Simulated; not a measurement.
**SrIn4Pt: one candidate structure**

Aim: relax SrIn4Pt from this start, HoCdCu4 type (F-43m, No. 216), and see where it ends.

Program: an electronic-structure code. Level of theory: DFT PBE, scalar-relativistic, plane waves, PAW. These are calculated values, not measurements.

## (1) Starting point

The structure is cubic, space group F-43m (No. 216). The conventional cell has a = 8.307 Å, b = 8.307 Å, c = 8.307 Å, α = 90.00°, β = 90.00°, γ = 90.00°. Around Sr (site symmetry -43m) lie 12 In at 3.45 Å and 4 Pt at 3.60 Å. In (site symmetry 3m) is surrounded by 6 In at 2.92 to 2.96 Å and 3 Pt at 3.44 Å and 3 Sr at 3.45 Å. Pt (site symmetry -43m) is surrounded by 12 In at 3.44 Å and 4 Sr at 3.60 Å.

Structure file:

```xyz
6
Lattice="0.0000 4.1535 4.1535 4.1535 0.0000 4.1535 4.1535 4.1535 0.0000" Properties=species:S:1:pos:R:3 pbc="T T T"
Sr    2.0768    2.0768    2.0768
In    3.1087    5.1983    3.1087
In    3.1087    3.1087    5.1983
In    5.1983    5.1983    5.1983
In    5.1983    3.1087    3.1087
Pt    0.0000    0.0000    0.0000
```

(A quick probe on a coarse mesh, which set the mesh and smearing, is not shown.)

## (3) Coarse relaxation

Contents of input.yaml:

```yaml
crystal:
  lattice:
    - [0.0, 4.1535196529, 4.1535196529]
    - [4.1535196529, 0.0, 4.1535196529]
    - [4.1535196529, 4.1535196529, 0.0]
  atoms:
    - { symbol: Sr, position: [0.25, 0.25, 0.25] }
    - { symbol: In, position: [0.62577, 0.12269, 0.62577] }
    - { symbol: In, position: [0.62577, 0.62577, 0.12269] }
    - { symbol: In, position: [0.62577, 0.62577, 0.62577] }
    - { symbol: In, position: [0.12269, 0.62577, 0.62577] }
    - { symbol: Pt, position: [0.0, 0.0, 0.0] }
basis:
  ecutwfc: 420
kpoints:
  mp_grid: { grid: [4, 4, 4] }
hamiltonian:
  xc: pbe
scf:
  occupations: { method: gaussian, width: 0.1 }
  lower_state_search: "off"
output:
  forces: true
  stress: true
  eigenvalues: true
relax:
  adjacent_minimum: "off"
  f_tol: 0.04
  max_steps: 70
  cell: { stress_tol: 0.4 }
```

Started as:

```bash
$ dft run input.yaml --threads 1 --pin off --max-ram 2560MiB --backend cpu --events-out ev --progress --plain --runs-dir out
```

Further runs follow: relaxing cell and atoms.

What does the calculation give?

**Answer**, as computed:

Formation energies count from the elements, computed with the same settings in runs not shown here.

| quantity | value |
| --- | --- |
| cell (conventional) | a = 8.592 Å, b = 8.592 Å, c = 8.592 Å, α = 90.00°, β = 90.00°, γ = 90.00° |
| space group | F-43m (No. 216) |
| volume | 26.43 Å³/atom |
| gap on the mesh | none (metal) |
| formation energy from the elements | +0.002 eV/atom |

In words: The space group stayed F-43m, and from the first guess the volume went from 23.89 to 26.43 Å³/atom. Its formation energy is near zero. The runs treat Pt without spin-orbit coupling.

Wall-clock times with 6 atoms in the input: PBE single point, 4.5 s; PBE cell relaxation (2 runs), 20 to 58 s each. They ran on one thread of Arm Neoverse V2. The times give a sense of scale, and aren't a controlled comparison. The hosts were shared with other jobs. The program was a development build.
